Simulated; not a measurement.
# TlBr2: which structure is lowest, part 3 of 4

2 trial structures of TlBr2 are relaxed, then compared.

DFT PBE, scalar-relativistic, plane waves, PAW.

**5. Changed: mp_grid.shift [0.5, 0.5, 0.5], occupations.method tetrahedron_uncorrected, width left out**

input.yaml

```yaml
crystal:
  lattice:
    - [6.9256500475, 0.0, 0.0]
    - [0.0, 7.0883992138, 0.0]
    - [0.0, 0.0, 4.6100915561]
  atoms:
    - { symbol: Tl, position: [0.5, 0.5, 0.5] }
    - { symbol: Tl, position: [0.0, 0.0, 0.0] }
    - { symbol: Br, position: [0.2054530546, 0.8075568151, 0.5] }
    - { symbol: Br, position: [0.7054530546, 0.6924431849, 0.0] }
    - { symbol: Br, position: [0.7945469454, 0.1924431849, 0.5] }
    - { symbol: Br, position: [0.2945469454, 0.3075568151, 0.0] }
basis:
  ecutwfc: 420
kpoints:
  mp_grid: { grid: [6, 6, 8], shift: [0.5, 0.5, 0.5] }
hamiltonian:
  xc: pbe
scf:
  occupations: { method: tetrahedron_uncorrected }
output:
  forces: true
  eigenvalues: true
  stress: true
relax:
  adjacent_minimum: "off"
  f_tol: 0.01
  max_steps: 80
  cell: { stress_tol: 0.05 }
```

The run is started by

```sh
dft run input.yaml --threads 1 --pin off --max-ram 2560MiB --backend cpu --events-out ev --progress --plain --runs-dir out
```

What it wrote:

```text
Warning: relax: with tetrahedron occupations the Hellmann–Feynman forces and the energy need not agree along the walk (scf.occupations.method in the input reference, under Limitations); prefer a smearing scheme for the relaxation and re-run the relaxed geometry with tetrahedron occupations for the final energies/DOS
Warning: RAYON_NUM_THREADS=1 ignored (pool sized by the plan → 1); use --threads N
Engine: dft, x86_64-unknown-linux-gnu
Pseudopotentials: kind: paw
Pseudopotential: Tl, paw, valence charge 13, recommended cutoff 420 eV (normal), Tl.paw
Pseudopotential: Br, paw, valence charge 7, recommended cutoff 420 eV (normal), Br.paw
Functional definition: PBE
  parameter kappa = 0.804
  parameter beta = 0.06672455060314922
  exchange = pbe_x(kappa = kappa, mu = beta*pi^2/3)
  correlation = pbe_c(beta = beta)
Crystal: 6 atoms, lattice volume = 226.318 Å³
Basis set: ecut = 420 eV, 4435 PW (Γ), exchange–correlation on 96×96×64 points (8 copies of the dense FFT grid, shifted against one another)
Bands: 33, of which v1, the nominal top of the filled ones, is band 27 counted from 1 (26 counted from 0)
Symmetry: 8 space group operations
Space group: Pnnm (ITA 58), of the structure as read, at distance tolerance 6.1e-5 Å
k-points: 36 of 288
Non-local potential: Tl, projectors of the file, l = 0: 2, l = 1: 2, l = 2: 2, l = 3: 1
Non-local potential: Br, projectors of the file, l = 0: 2, l = 1: 2, l = 2: 2
PAW form: soft (Blöchl's): semilocal exchange-correlation on the pseudo side does not see the compensation charge
PAW one-centre angular grid: Tl, 590 points (default); XC on 64 Gauss nodes
PAW one-centre angular grid: Br, 110 points (default); XC on 64 Gauss nodes
Initial density: superposition of atomic densities (neutral atoms: chi_scale 0, normalization atom), corrected by the library's trained network
Initial wavefunctions: pseudopotential atomic-orbital guess
Functional: x = pbe(κ = 0.804, μ = 0.2195149727645171), c = pbe(β = 0.06672455060314922)
SCF iter   1: F=—  HF=-34024.250808 eV  |F-HF|=—  |Δ(HF+E_count)|=         —  Δρ=1.30e-3  dr2=4.65e-3  ethr=1.77e-3  ⟨swp⟩=7.1  Hψ=5408  notcnv=0
preconditioner: auto → Kerker (q_TF=auto, 2.149 Å⁻¹)  [metal: no gap  n_scr=38 (ndim 8)  ℏωp=18.1 eV  f_vac=0.128]
SCF iter   2: F=—  HF=-34024.248246 eV  |F-HF|=—  |Δ(HF+E_count)|=   2.56e-3  Δρ=7.77e-4  dr2=1.57e-3  ethr=8.62e-6  ⟨swp⟩=2.2  Hψ=2672  notcnv=0  defer=40
SCF iter   3: F=—  HF=-34024.248357 eV  |F-HF|=—  |Δ(HF+E_count)|=   1.11e-4  Δρ=1.64e-4  dr2=7.52e-5  ethr=2.92e-6  ⟨swp⟩=2.8  Hψ=2149  notcnv=0  defer=40
SCF iter   4: F=—  HF=-34024.248450 eV  |F-HF|=—  |Δ(HF+E_count)|=   9.27e-5  Δρ=6.80e-5  dr2=1.69e-5  ethr=1.39e-7  ⟨swp⟩=2.7  Hψ=1843  notcnv=0  defer=40
SCF iter   5: F=—  HF=-34024.248466 eV  |F-HF|=—  |Δ(HF+E_count)|=   1.59e-5  Δρ=1.87e-5  dr2=2.05e-6  ethr=3.14e-8  ⟨swp⟩=3.0  Hψ=1885  notcnv=0  defer=40
SCF iter   6: F=—  HF=-34024.248468 eV  |F-HF|=—  |Δ(HF+E_count)|=   1.93e-6  Δρ=8.84e-6  dr2=5.95e-7  ethr=3.80e-9  ⟨swp⟩=3.0  Hψ=2126  notcnv=0  defer=40
SCF iter   7: F=-34024.248468 eV  HF=-34024.248468 eV  |F-HF|=1.86e-8  |Δ(HF+E_count)|=   3.28e-7  Δρ=3.14e-6  dr2=7.18e-8  ethr=1.85e-10  ⟨swp⟩=3.4  Hψ=5468  notcnv=0
SCF 1 converged in 7 iterations: F = -34024.248468 eV  dr2 = 7.18e-8
relax step   1: F+E_penalty+E_count = -34024.24846785 eV  Δ(F+E_penalty+E_count) = +0.000e0 eV  max|allowed force component| = 4.370e-2 eV/Å  Δτ_max = 0.0000 Å  P = -0.099 GPa  Ω = 226.318 Å³  (7 SCF iters, dr2 threshold 1.00e-7 eV, accepted)
Crystal: 6 atoms, lattice volume = 225.526 Å³
Initial density: handed on by an earlier stage of this run
Initial wavefunctions: those handed on with the density
iter 1 solved again at ethr=1.68e-6 eV; its pass at ethr=3.10e-3 eV (dr2=9.08e-4 eV) is discarded
SCF iter   1: F=—  HF=-34024.255457 eV  |F-HF|=—  |Δ(HF+E_count)|=         —  Δρ=1.01e-3  dr2=1.32e-3  ethr=1.68e-6  ⟨swp⟩=3.9  Hψ=7244  notcnv=0
preconditioner: auto → Kerker (q_TF=auto, 2.150 Å⁻¹)  [metal: no gap  n_scr=38 (ndim 8)  ℏωp=18.2 eV  f_vac=0.128]
SCF iter   2: F=—  HF=-34024.255155 eV  |F-HF|=—  |Δ(HF+E_count)|=   3.01e-4  Δρ=5.36e-4  dr2=4.06e-4  ethr=1.68e-6  ⟨swp⟩=1.4  Hψ=1214  notcnv=0
SCF iter   3: F=—  HF=-34024.255052 eV  |F-HF|=—  |Δ(HF+E_count)|=   1.03e-4  Δρ=6.92e-5  dr2=9.32e-6  ethr=7.51e-7  ⟨swp⟩=2.1  Hψ=2381  notcnv=0
SCF iter   4: F=—  HF=-34024.255097 eV  |F-HF|=—  |Δ(HF+E_count)|=   4.47e-5  Δρ=2.81e-5  dr2=2.81e-6  ethr=1.73e-8  ⟨swp⟩=2.2  Hψ=1804  notcnv=0  defer=1
SCF iter   5: F=—  HF=-34024.255097 eV  |F-HF|=—  |Δ(HF+E_count)|=   7.64e-9  Δρ=6.18e-6  dr2=2.52e-7  ethr=5.20e-9  ⟨swp⟩=2.0  Hψ=2336  notcnv=0
SCF iter   6: F=-34024.255097 eV  HF=-34024.255097 eV  |F-HF|=1.78e-8  |Δ(HF+E_count)|=   1.38e-7  Δρ=2.15e-6  dr2=2.64e-8  ethr=2.21e-10  ⟨swp⟩=5.0  Hψ=4678  notcnv=0
SCF 2 converged in 6 iterations: F = -34024.255097 eV  dr2 = 2.64e-8
relax step   2: F+E_penalty+E_count = -34024.25509727 eV  Δ(F+E_penalty+E_count) = -6.629e-3 eV  max|allowed force component| = 3.519e-2 eV/Å  Δτ_max = 0.0205 Å  P = -0.079 GPa  Ω = 225.526 Å³  energy of the carried Pulay correction = +9.171e-5 eV  (6 SCF iters, dr2 threshold 1.19e-7 eV, accepted)
Crystal: 6 atoms, lattice volume = 221.170 Å³
Basis set: ecut = 420 eV, 4355 PW (Γ), exchange–correlation on 96×96×64 points (8 copies of the dense FFT grid, shifted against one another)
iter 1 solved again at ethr=3.42e-5 eV; its pass at ethr=3.10e-3 eV (dr2=1.84e-2 eV) is discarded
SCF iter   1: F=—  HF=-34024.248740 eV  |F-HF|=—  |Δ(HF+E_count)|=         —  Δρ=4.31e-3  dr2=1.91e-2  ethr=3.42e-5  ⟨swp⟩=3.0  Hψ=8025  notcnv=0
preconditioner: auto → Kerker (q_TF=auto, 2.157 Å⁻¹)  [metal: no gap  n_scr=38 (ndim 8)  ℏωp=18.3 eV  f_vac=0.115]
SCF iter   2: F=—  HF=-34024.245506 eV  |F-HF|=—  |Δ(HF+E_count)|=   3.23e-3  Δρ=2.37e-3  dr2=6.39e-3  ethr=3.42e-5  ⟨swp⟩=1.1  Hψ=1191  notcnv=0
SCF iter   3: F=—  HF=-34024.244551 eV  |F-HF|=—  |Δ(HF+E_count)|=   9.55e-4  Δρ=2.70e-4  dr2=1.88e-4  ethr=1.18e-5  ⟨swp⟩=2.1  Hψ=2379  notcnv=0
SCF iter   4: F=—  HF=-34024.244659 eV  |F-HF|=—  |Δ(HF+E_count)|=   1.08e-4  Δρ=1.05e-4  dr2=3.78e-5  ethr=3.48e-7  ⟨swp⟩=2.4  Hψ=1892  notcnv=0
SCF iter   5: F=—  HF=-34024.244749 eV  |F-HF|=—  |Δ(HF+E_count)|=   8.99e-5  Δρ=2.68e-5  dr2=4.01e-6  ethr=6.99e-8  ⟨swp⟩=2.1  Hψ=2212  notcnv=0
SCF iter   6: F=—  HF=-34024.244751 eV  |F-HF|=—  |Δ(HF+E_count)|=   2.40e-6  Δρ=7.74e-6  dr2=4.17e-7  ethr=7.42e-9  ⟨swp⟩=3.0  Hψ=2120  notcnv=0
SCF iter   7: F=-34024.244751 eV  HF=-34024.244751 eV  |F-HF|=3.37e-8  |Δ(HF+E_count)|=   2.19e-7  Δρ=3.53e-6  dr2=9.50e-8  ethr=2.01e-10  ⟨swp⟩=5.0  Hψ=4818  notcnv=0
SCF 3 converged in 7 iterations: F = -34024.244751 eV  dr2 = 9.50e-8
relax step   3: F+E_penalty+E_count = -34024.24475134 eV  Δ(F+E_penalty+E_count) = +1.035e-2 eV  max|allowed force component| = 1.163e-1 eV/Å  Δτ_max = 0.1152 Å  P = +0.113 GPa  Ω = 221.170 Å³  energy of the carried Pulay correction = +6.059e-4 eV  (7 SCF iters, dr2 threshold 1.08e-7 eV, rejected (line search))
[... 15 lines left out ...]
relax step   4: F+E_penalty+E_count = -34024.26534804 eV  Δ(F+E_penalty+E_count) = -1.025e-2 eV  max|allowed force component| = 2.062e-2 eV/Å  Δτ_max = 0.0318 Å  P = +0.162 GPa  Ω = 222.433 Å³  energy of the carried Pulay correction = +4.552e-4 eV  (10 SCF iters, accepted)
[... 12 lines left out ...]
relax step   5: F+E_penalty+E_count = -34024.26702496 eV  Δ(F+E_penalty+E_count) = -1.677e-3 eV  max|allowed force component| = 1.070e-2 eV/Å  Δτ_max = 0.0259 Å  P = -0.067 GPa  Ω = 224.403 Å³  energy of the carried Pulay correction = +2.228e-4 eV  (7 SCF iters, dr2 threshold 1.23e-7 eV, accepted)
[... 11 lines left out ...]
relax step   6: F+E_penalty+E_count = -34024.26740941 eV  Δ(F+E_penalty+E_count) = -3.844e-4 eV  max|allowed force component| = 1.065e-3 eV/Å  Δτ_max = 0.0113 Å  P = -0.004 GPa  Ω = 223.887 Å³  energy of the carried Pulay correction = +2.834e-4 eV  (6 SCF iters, dr2 threshold 1.50e-8 eV, accepted)
[... 11 lines left out ...]
relax step   7: F+E_penalty+E_count = -34024.26744857 eV  Δ(F+E_penalty+E_count) = -3.916e-5 eV  max|allowed force component| = 1.711e-3 eV/Å  Δτ_max = 0.0096 Å  P = +0.003 GPa  Ω = 223.846 Å³  energy of the carried Pulay correction = +2.882e-4 eV  (8 SCF iters, accepted)
[... 12 lines left out ...]
relax step   8: F+E_penalty+E_count = -34024.26746334 eV  Δ(F+E_penalty+E_count) = -1.478e-5 eV  max|allowed force component| = 1.221e-3 eV/Å  Δτ_max = 0.0096 Å  P = +0.001 GPa  Ω = 223.863 Å³  energy of the carried Pulay correction = +2.862e-4 eV  (7 SCF iters, accepted)
Basis set: ecut = 420 eV, 4371 PW (Γ), exchange–correlation on 96×96×60 points (8 copies of the dense FFT grid, shifted against one another)
Initial wavefunctions: pseudopotential atomic-orbital guess (no wavefunctions were taken with the density)
iter 1 solved again at ethr=9.71e-8 eV; its pass at ethr=3.10e-3 eV (dr2=5.24e-5 eV) is discarded
SCF iter   1: F=—  HF=-34024.267044 eV  |F-HF|=—  |Δ(HF+E_count)|=         —  Δρ=3.69e-5  dr2=3.73e-7  ethr=9.71e-8  ⟨swp⟩=5.0  Hψ=10349  notcnv=0
SCF iter   2: F=—  HF=-34024.267165 eV  |F-HF|=—  |Δ(HF+E_count)|=   1.21e-4  Δρ=1.94e-5  dr2=1.02e-7  ethr=6.91e-10  ⟨swp⟩=2.3  Hψ=2413  notcnv=0
SCF iter   3: F=—  HF=-34024.267167 eV  |F-HF|=—  |Δ(HF+E_count)|=   2.26e-6  Δρ=8.56e-7  dr2=8.07e-10  ethr=1.89e-10  ⟨swp⟩=3.0  Hψ=2397  notcnv=0
SCF iter   4: F=—  HF=-34024.267167 eV  |F-HF|=—  |Δ(HF+E_count)|=  3.93e-10  Δρ=3.13e-7  dr2=1.23e-10  ethr=1.00e-12  ⟨swp⟩=5.9  Hψ=5302  notcnv=0
SCF iter   5: F=-34024.267167 eV  HF=-34024.267167 eV  |F-HF|=0.00e0  |Δ(HF+E_count)|=  1.60e-10  Δρ=3.42e-8  dr2=6.19e-12  ethr=1.00e-12  ⟨swp⟩=5.0  Hψ=4499  notcnv=0
SCF 9 converged in 5 iterations: F = -34024.267167 eV  dr2 = 6.19e-12
relax step   9: F+E_penalty+E_count = -34024.26716737 eV  Δ(F+E_penalty+E_count) = +2.960e-4 eV  max|allowed force component| = 1.221e-3 eV/Å  Δτ_max = 0.0000 Å  P = +0.000 GPa  Ω = 223.863 Å³  stress off target by 4.58e-3 GPa  SCF on the basis re-selected at this cell (its energy is not comparable with the rows above)  (5 SCF iters)
basis re-selected at this cell: Δ(F+E_penalty+E_count) = +2.960e-4 eV, ΔP = -0.001 GPa vs the last step (what re-selecting the basis moved, of the pressure what is left beyond the Pulay correction that the steps carried, after the strain that the cell walked since its last selection, with what the two solves' SCF thresholds leave and, on support functions, any second-order correction that the steps lacked; it is no measure of the basis error at this ecutwfc). The dense FFT grid was sized anew with the basis: this SCF ran on 48×48×30 points, the steps before it on 48×48×32, so part of this shift can come from that change (see relax.cell in the input reference). This SCF's stress stands 4.58e-3 GPa from its target on what of the cell is left free (relax.cell.stress_tol is 5.00e-2 GPa) and its largest allowed force component is 1.22e-3 eV/Å (relax.f_tol is 1.00e-2 eV/Å): within both
SCF converged after 5 iterations
Free energy (F): -34024.267167 eV
Harris-Foulkes:  -34024.267167 eV  (|F-HF|=0.00e0)
Internal energy: -34024.267143 eV  (E = F + TS)
E sigma→0 (E₀):  -34024.267167 eV
Entropy (-TS):   -0.000024 eV (-0.004 meV/atom)
Fermi energy:    2.599915 eV
--- Per-component energies (eV) ---
  E_band       = -238.231338
  E_kinetic    = 1197.790329
  E_local      = -3670.323269  (includes V_loc(G=0)·N_el)
  E_nonlocal   = 917.266730
  E_hartree    = 1303.240201
  E_xc         = -1512.763011
  E_vxc        = -689.854626  (∫ρ·V_xc dr)
  E_paw        = -29320.180013  (= ΣΔE_a)
  E_vpaw       = -599.591000  (= ΣTr[D̂ρ^β])
  E_aug_tail   = 0.000068  (compensation charges beyond the density's cutoff)
  E_ewald      = -2939.298179
  E_smearing   = -0.000024  (= −TS)
  E_closure    = 0.000000  (closes the sum)
  Σ components = -34024.267167   (vs F -34024.267167, Δ=0.00e0)
--- Forces (eV/Å), atoms counted from 1 ---
  atom   1  Tl     0.00000000     0.00000000     0.00000000
  atom   2  Tl    -0.00000000     0.00000000    -0.00000000
  atom   3  Br     0.00122061    -0.00112177    -0.00000000
  atom   4  Br     0.00122061     0.00112177     0.00000000
  atom   5  Br    -0.00122061     0.00112177     0.00000000
  atom   6  Br    -0.00122061    -0.00112177    -0.00000000
  max |Σ_I F_I| component: 2.78e-17 eV/Å
--- Stress (GPa, compression-positive) ---
        0.001781       0.000000      -0.000000
        0.000000      -0.004576       0.000000
       -0.000000       0.000000       0.003587
  P = ⅓ Tr σ = 0.0003 GPa (0.003 kbar)
--- Band table (eV; the first three rows and the last of 36) ---
  k-point 0: bands = ["-11.5781", "-11.3087", "-11.2663", "-11.2609", "-7.9046", "-7.8208", "-7.8203", "-7.7790", "-7.7544", "-7.7465", "-7.7400", "-7.7396", "-7.7313", "-7.5908", "-3.5409", "-1.4048", "-0.2278", "-0.0036", "0.2549", "0.4602", "0.8611", "1.1727", "1.1949", "1.2647", "1.4148", "1.4692", "1.7186", "3.5416", "6.3887", "6.4009", "7.2061", "8.4423", "8.7494"]
  k-point 1: bands = ["-11.5279", "-11.2951", "-11.2742", "-11.2682", "-7.8916", "-7.7831", "-7.7821", "-7.7637", "-7.7465", "-7.7452", "-7.7448", "-7.7435", "-7.7310", "-7.6184", "-3.4612", "-1.6893", "-0.1707", "-0.1154", "0.1630", "0.5285", "0.5672", "0.8084", "0.8967", "1.3901", "1.3936", "1.6377", "1.7508", "3.5638", "6.7698", "6.9812", "7.1911", "8.5207", "8.8328"]
  k-point 2: bands = ["-11.4463", "-11.2881", "-11.2815", "-11.2785", "-7.8655", "-7.7581", "-7.7578", "-7.7502", "-7.7396", "-7.7374", "-7.7311", "-7.7300", "-7.7188", "-7.6510", "-3.2946", "-2.1631", "-0.3017", "0.0308", "0.1066", "0.2312", "0.3508", "0.6829", "0.7631", "1.3088", "1.3139", "1.4670", "2.1222", "3.3703", "6.8830", "7.7277", "7.8570", "8.2665", "8.8212"]
  k-point 35: bands = ["-11.3326", "-11.3270", "-11.2925", "-11.2887", "-7.8122", "-7.7808", "-7.7632", "-7.7622", "-7.7335", "-7.7333", "-7.7246", "-7.7239", "-7.6779", "-7.6443", "-2.9629", "-2.9318", "-0.2774", "-0.2626", "-0.0643", "0.3588", "0.4977", "0.8941", "1.2858", "1.3082", "1.3161", "1.3717", "2.2710", "2.2991", "7.2734", "7.8901", "7.8934", "8.2243", "8.4547"]
--- Relaxed structure (8 steps of the walk, 7 accepted, 1 SCFs on fresh bases) ---
  F+E_penalty+E_count = -34024.26716737 eV   max|allowed force component| = 1.221e-3 eV/Å   (the final SCF, on the basis selected at the relaxed cell)
  cell:  # Å, volume = 223.8629 Å³
    - [7.096629506531414, -9.37984862877508e-33, 4.645105225320572e-18]
    - [-9.600139329602344e-33, 7.103796428935086, 2.5986067140439834e-32]
    - [3.0920361597214205e-18, 1.6900592797759074e-32, 4.440577102735725]
  atoms:
    - { symbol: Tl, position: [0.5, 0.5, 0.5] }
    - { symbol: Tl, position: [-2.087317272360831e-20, 2.0393926090293805e-20, -3.481366044019371e-36] }
    - { symbol: Br, position: [0.2051787977304623, 0.7951456842176972, 0.5] }
    - { symbol: Br, position: [0.7051787977304621, 0.7048543157823026, 2.287118890813549e-20] }
    - { symbol: Br, position: [0.7948212022695378, 0.2048543157823028, 0.5] }
    - { symbol: Br, position: [0.29482120226953773, 0.2951456842176973, -2.2871188908135298e-20] }
```

Run time: 69 s. Hardware: 1 thread of Intel Xeon 6975P-C (Granite Rapids), shared host; peak memory 0.59 GiB.

```csv
run,ending,energy change,pressure (GPa),gap (eV),force (eV/Å),cycles,time
step 4,converged,0,0.0,0.00,0.00,-,1.7 min
variant,converged,+1.8 meV/atom (σ→0),0.0,0.00,0.00,63,69 s
```

Changing the k-point mesh and smearing moves the energy by +1.8 meV/atom (σ→0 values), and the final volume goes from 224.84 to 223.86 Å³. More than one kind of setting changed, and this run alone doesn't tell their shares apart. Cost: 69 s against 1.7 min.

**6. Candidate B: fluorite type (Fm-3m, No. 225)**

The structure is cubic, space group Fm-3m (No. 225). Conventional cell: a = 7.021 Å, b = 7.021 Å, c = 7.021 Å, α = 90.00°, β = 90.00°, γ = 90.00°. Around Tl (site symmetry m-3m) lie 8 Br at 3.04 Å. Br (site symmetry -43m) has 4 Tl at 3.04 Å as nearest neighbours.

```cif
data_structure
_symmetry_space_group_name_H-M 'Fm-3m'
_symmetry_Int_Tables_number 225
_cell_length_a 7.0212
_cell_length_b 7.0212
_cell_length_c 7.0212
_cell_angle_alpha 90.000
_cell_angle_beta 90.000
_cell_angle_gamma 90.000
_cell_volume 346.12
loop_
_atom_site_label
_atom_site_type_symbol
_atom_site_symmetry_multiplicity
_atom_site_Wyckoff_symbol
_atom_site_fract_x
_atom_site_fract_y
_atom_site_fract_z
_atom_site_occupancy
Tl1 Tl 4 a 0.00000 0.00000 0.00000 1
Br1 Br 8 c 0.25000 0.75000 0.75000 1
```

**7. A first look at the start (candidate B)**

input.yaml

```yaml
crystal:
  lattice:
    - [0.0, 3.5105895241, 3.5105895241]
    - [3.5105895241, 0.0, 3.5105895241]
    - [3.5105895241, 3.5105895241, 0.0]
  atoms:
    - { symbol: Tl, position: [0.0, 0.0, 0.0] }
    - { symbol: Br, position: [0.25, 0.25, 0.25] }
    - { symbol: Br, position: [0.75, 0.75, 0.75] }
basis:
  ecutwfc: 420
kpoints:
  mp_grid: { grid: [4, 4, 4] }
hamiltonian:
  xc: pbe
scf:
  occupations: { method: gaussian, width: 0.1 }
  lower_state_search: "off"
output:
  forces: true
  stress: true
  eigenvalues: true
```

The run is started by

```sh
dft run input.yaml --threads 1 --pin off --max-ram 2560MiB --backend cpu --events-out ev --progress --plain --runs-dir out
```

What it wrote, cut to the lines that bear on the results:

```text
Warning: RAYON_NUM_THREADS=1 ignored (pool sized by the plan → 1); use --threads N
[...]
[... 4 set-up lines as earlier in the session ...]
[...]
Crystal: 3 atoms, lattice volume = 86.531 Å³
[...]
  atom   3  Br    -0.00000000     0.00000000    -0.00000000
[...]
--- Stress (GPa, compression-positive) ---
        6.132096      -0.000000      -0.000000
        0.000000       6.132096      -0.000000
        0.000000      -0.000000       6.132096
  P = ⅓ Tr σ = 6.1321 GPa (61.321 kbar)
--- Band table (eV; the first three rows and the last of 8) ---
  k-point 0: bands = ["-9.5107", "-8.1750", "-5.0690", "-5.0690", "-5.0690", "-4.9333", "-4.9333", "2.1070", "2.8502", "2.8502", "2.8502", "3.9494", "3.9494", "3.9494", "9.0941", "9.0941", "9.0941", "12.7218"]
[...]
```

Wall time 0.66 s (1 thread of Intel Xeon 6975P-C (Granite Rapids), shared host); peak memory 0.37 GiB.

Read-out: pressure 6.1 GPa, largest force 0.00 eV/Å, gap on this mesh none (metal). Stress or forces are large, so a loose relaxation on a coarse mesh comes first.

(Continued in part 4 of 4.)
